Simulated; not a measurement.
Run this with the program's Python interface and show what comes out.

The script, `dimer.py`:
```python
"""Interaction energy of two CH4BN molecules, with the counterpoise correction."""

import dft as az

BASIS = "def2-SVPD"
XC = "PBE0"

FIRST = [
    ("B", (-0.9732, 0.2404, -0.6315)),
    ("N", (-0.1429, -0.7277, 0.0515)),
    ("C", (0.9177, -0.3879, 0.6313)),
    ("H", (-1.9401, -0.0603, -1.1783)),
    ("H", (-0.7289, 1.4244, -0.6805)),
    ("H", (1.5509, -1.1346, 1.1296)),
    ("H", (1.3168, 0.6457, 0.6777)),
]
SECOND = [
    ("B", (-2.7138, -1.2433, -3.8281)),
    ("N", (-4.1008, -1.1281, -3.4329)),
    ("C", (-4.6048, -1.8986, -2.5792)),
    ("H", (-2.2437, -0.5525, -4.6193)),
    ("H", (-1.9454, -2.0557, -3.3661)),
    ("H", (-5.6644, -1.815, -2.3014)),
    ("H", (-4.0654, -2.7171, -2.0607)),
]

def energy(atoms, ghosts=()):
    molecule = az.Crystal.molecule()
    for symbol, xyz in atoms:
        molecule = molecule.atom(symbol, xyz)
    calc = molecule.calculation().basis(gaussian=BASIS).functional(XC)
    deck = calc.input()
    if ghosts:
        deck = deck.set(az.key.basis.gaussian.ghost_atoms, [{"symbol": s, "position_ang": list(xyz)} for s, xyz in ghosts])
    return az.Session.from_dict(deck).plan().execute().report["free_energy_ev"]

# ghost atoms carry the functions of the partner
both = energy(FIRST + SECOND)
alone = energy(FIRST) + energy(SECOND)
ghosted = energy(FIRST, SECOND) + energy(SECOND, FIRST)
print(f"dimer {both:.6f} eV")
print(f"interaction, uncorrected   {96.485332 * (both - alone):8.3f} kJ/mol")
print(f"interaction, counterpoise  {96.485332 * (both - ghosted):8.3f} kJ/mol")
print(f"basis-set superposition    {96.485332 * (alone - ghosted):8.3f} kJ/mol")
```

`python dimer.py` gives:
```text
dimer -6521.499815 eV
interaction, uncorrected     -3.290 kJ/mol
interaction, counterpoise    -1.403 kJ/mol
basis-set superposition       1.887 kJ/mol
```

Uncorrected it is -3.290 kJ/mol, with the counterpoise correction -1.403 kJ/mol; the difference, 1.887 kJ/mol, is the superposition error.

Caveats:
- These settings explore the input space; basis and method may be short of convergence.
- The dimer is a generated trial pose of unrelaxed monomers, not a minimum, so the figure is no binding energy, and the basis set is small.
- This level lacks the dispersion part of the attraction (electrostatics and induction are there), which can decide the sign where the interaction is weak.
- It ran for 18 s on 1 thread of Arm Neoverse V2, with other jobs on the host, peak memory 0.37 GiB.
